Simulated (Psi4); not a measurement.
**B3LYP/cc-pVDZ run of SiCNClF2 (SMILES N#C[Si](F)(F)Cl)**

What is the vertical ionisation energy of SiCNClF2 at B3LYP/cc-pVDZ? 

The calculation is run with Psi4 1.11.

11 further runs of the same task are left out: 10 that didn't finish, 1 set aside as unsound or not needed.

## (1) The system as given

SiCNClF2 has 6 atoms, charge 0, and is taken as a singlet. SMILES: `N#C[Si](F)(F)Cl`. The shape is that of a PBE0-D4/def2-TZVP optimisation.

Bond lengths: N1–C2 1.150 Å, C2–Si3 1.827 Å, Si3–F4 1.567 Å, Si3–F5 1.567 Å, Si3–Cl6 1.998 Å. Angles: N1–C2–Si3 179.1°, C2–Si3–F4 108.2°, C2–Si3–F5 108.2°, C2–Si3–Cl6 110.3°, F4–Si3–F5 108.8°, F4–Si3–Cl6 110.6°, F5–Si3–Cl6 110.6°.

## (2) A single-point energy at B3LYP/cc-pVDZ

cclf2nsi.xyz reads:

```xyz
6
CClF2NSi
N      1.925400    -1.092200     1.077400
C      1.030100    -0.609300     0.540000
Si    -0.394400     0.176700    -0.290300
F     -1.487900    -0.920300    -0.527700
F      0.087600     0.719200    -1.679000
Cl    -1.118900     1.661900     0.833400
```

calc.py reads:

```python
import psi4

psi4.set_memory(2200000000)
psi4.set_num_threads(1)
psi4.core.set_output_file('psi4.out', False)

with open('cclf2nsi.xyz') as f:
    atoms = ''.join(f.readlines()[2:])
m = psi4.geometry('0 1\n' + atoms + 'symmetry c1\nno_reorient\nno_com')

psi4.set_options({
    'basis': 'cc-pVDZ',
    'puream': True,
    'e_convergence': 1e-09,
    'd_convergence': 1e-08,
    'scf_type': 'pk',
    'dft_radial_points': 99,
    'dft_spherical_points': 590,
})

e_tot, wfn = psi4.energy("B3LYP", return_wfn=True)
psi4.oeprop(wfn, "LOWDIN_CHARGES", "DIPOLE", "WIBERG_LOWDIN_INDICES", title="B3LYP")
print('E =', round(e_tot, 9))
```

Run with:

```
$ python calc.py
```

psi4.out:

```text
[...]
  Running in c1 symmetry.
[...]
  Nuclear repulsion =  351.977762816507550
[...]
  Multiplicity = 1
[...]
  Nalpha       = 31
  Nbeta        = 31
[...]
    Number of basis functions: 92
[...]
   @RKS iter   1: -1042.24742933533980   -3.37762e-01   7.04408e-03 ADIIS/DIIS
[...]
   @RKS iter  11: -1042.42442078741124   -2.20552e-11   7.80533e-09 DIIS
[...]
    Orbital Energies [Eh]
    ---------------------
    Doubly Occupied:
       1A   -101.584285     2A    -66.312997     3A    -24.744699
       4A    -24.744663     5A    -14.376037     6A    -10.241925
       7A     -9.505582     8A     -7.265643     9A     -7.259186
      10A     -7.259166    11A     -5.448572    12A     -3.808979
      13A     -3.808162    14A     -3.806306    15A     -1.261582
      16A     -1.241001    17A     -0.943796    18A     -0.885524
      19A     -0.645595    20A     -0.561244    21A     -0.543732
      22A     -0.521137    23A     -0.484358    24A     -0.479724
      25A     -0.466624    26A     -0.446169    27A     -0.396757
      28A     -0.388557    29A     -0.384884    30A     -0.375284
      31A     -0.369304
[...]
  @RKS Final Energy: -1042.42442078741124
   => Energetics <=
    Nuclear Repulsion Energy =            351.9777628165075498
    One-Electron Energy =               -2140.1306374951336693
    Two-Electron Energy =                 812.3344097915673956
    DFT Exchange-Correlation Energy =     -66.6059559003524129
    Empirical Dispersion Energy =           0.0000000000000000
    VV10 Nonlocal Energy =                  0.0000000000000000
    Total Energy =                      -1042.4244207874112362
[...]
 Multipole Moments:
 ------------------------------------------------------------------------------------
     Multipole            Electronic (a.u.)      Nuclear  (a.u.)        Total (a.u.)
 ------------------------------------------------------------------------------------
 L = 1.  Multiply by 2.5417464519 to convert [e a0] to [Debye]
 Dipole X            :         32.4919884          -33.0460187           -0.5540303
 Dipole Y            :        -32.8429034           33.2875257            0.4446223
 Dipole Z            :         -2.0627230            1.9371583           -0.1255648
 Magnitude           :                                                    0.7213911
[...]
```

Standard output:

```text
E = -1042.424420787
```

Wall time 15 s (1 thread of Intel Xeon 6975P-C (Granite Rapids), shared host); peak memory 1.1 GiB.

## (3) The doublet cation: energy and forces at UB3LYP/cc-pVDZ

run_ase.py reads:

```python
import numpy as np
from ase.calculators.psi4 import Psi4
from ase import Atoms

atoms = Atoms(['N', 'C', 'Si', 'F', 'F', 'Cl'], positions=[
    [1.925400, -1.092200, 1.077400],
    [1.030100, -0.609300, 0.540000],
    [-0.394400, 0.176700, -0.290300],
    [-1.487900, -0.920300, -0.527700],
    [0.087600, 0.719200, -1.679000],
    [-1.118900, 1.661900, 0.833400],
])
calc = Psi4(atoms=atoms, method='b3lyp', basis='cc-pVDZ', memory='2200MB', num_threads=1, charge=1, multiplicity=2, label='cclf2nsi', reference='uks')
calc.psi4.set_options({'puream': True, 'e_convergence': 1e-09, 'd_convergence': 1e-08, 'scf_type': 'pk', 'dft_radial_points': 99, 'dft_spherical_points': 590, 'maxiter': 100})
atoms.calc = calc

forces = atoms.get_forces()
print(f'energy: {atoms.get_potential_energy():.6f} eV')
print('forces / eV A^-1')
print(np.round(forces, 5))
```

Run with:

```
$ python run_ase.py
```

cclf2nsi.dat, cut to the lines that bear on the results:

```text
[...]
  Running in c1 symmetry.
[...]
  Nuclear repulsion =  351.977762816507550
[...]
  Multiplicity = 2
[...]
  Nalpha       = 31
  Nbeta        = 30
[...]
    Number of basis functions: 92
[...]
   @UKS iter   1: -1041.70285136831421    2.06816e-01   7.40852e-03 DIIS/ADIIS
[...]
   @UKS iter  56: -1041.95596878663537    5.91172e-12   9.32786e-09 DIIS
[...]
   @S^2 Observed:                7.556428347E-01
[...]
  @UKS Final Energy: -1041.95596878663537
   => Energetics <=
    Nuclear Repulsion Energy =            351.9777628165075498
    One-Electron Energy =               -2125.2015086489805071
    Two-Electron Energy =                 797.5596111155801964
    DFT Exchange-Correlation Energy =     -66.2918340697426061
    Empirical Dispersion Energy =           0.0000000000000000
    VV10 Nonlocal Energy =                  0.0000000000000000
    Total Energy =                      -1041.9559687866353670
[...]
 Multipole Moments:
 ------------------------------------------------------------------------------------
     Multipole            Electronic (a.u.)      Nuclear  (a.u.)        Total (a.u.)
 ------------------------------------------------------------------------------------
 L = 1.  Multiply by 2.5417464519 to convert [e a0] to [Debye]
 Dipole X            :         -1.4166777            1.5101730            0.0934953
 Dipole Y            :          1.0540860           -0.5214814            0.5326045
 Dipole Z            :         -0.4375772            1.3238881            0.8863110
 Magnitude           :                                                    1.0382466
[...]
  -Total Gradient:
     Atom            X                  Y                   Z
    ------   -----------------  -----------------  -----------------
       1       -0.069490991649     0.037763835703    -0.041305427767
       2        0.056247633978    -0.032672701934     0.030427484806
       3       -0.010492931172     0.018838927855     0.012292900130
       4        0.024270567361     0.021574862205    -0.003472983031
       5       -0.013407968797    -0.017636924053     0.024130088539
       6        0.012844940691    -0.027822553572    -0.022046672432
[...]
```

On the terminal:

```text
energy: -28353.066087 eV
forces / eV A^-1
[[ 3.57337 -1.94189  2.12401]
 [-2.89237  1.6801  -1.56464]
 [ 0.53957 -0.96874 -0.63213]
 [-1.24804 -1.10942  0.17859]
 [ 0.68947  0.90693 -1.24082]
 [-0.66051  1.43069  1.13369]]
```

It took 81 s on 1 thread of Intel Xeon 6975P-C (Granite Rapids), shared host; peak memory 1.2 GiB.

## (4) Results

Level: B3LYP/cc-pVDZ.

| quantity | value |
| --- | --- |
| singlet SiCNClF2: total energy | -1042.42442 Eh |
| singlet SiCNClF2: dipole moment | 1.83 D |
| singlet SiCNClF2: HOMO energy | -10.05 eV |
| singlet SiCNClF2: LUMO energy | -1.33 eV |
| singlet SiCNClF2: HOMO–LUMO gap | 8.72 eV |
| doublet cation: total energy | -1041.95597 Eh |
| doublet cation: HOMO energy (highest over α and β) | -16.31 eV |
| doublet cation: LUMO energy (lowest over α and β) | -15.27 eV |
| doublet cation: ⟨S²⟩ | 0.756 |
| doublet cation: largest force on an atom | 4.588 eV/Å |
| vertical ionisation energy (to the doublet cation) | 12.747 eV |

Removing an electron at fixed nuclei costs 12.75 eV (294 kcal/mol). The negative HOMO energy of the first species, 10.05 eV, lies 2.70 eV below that difference.
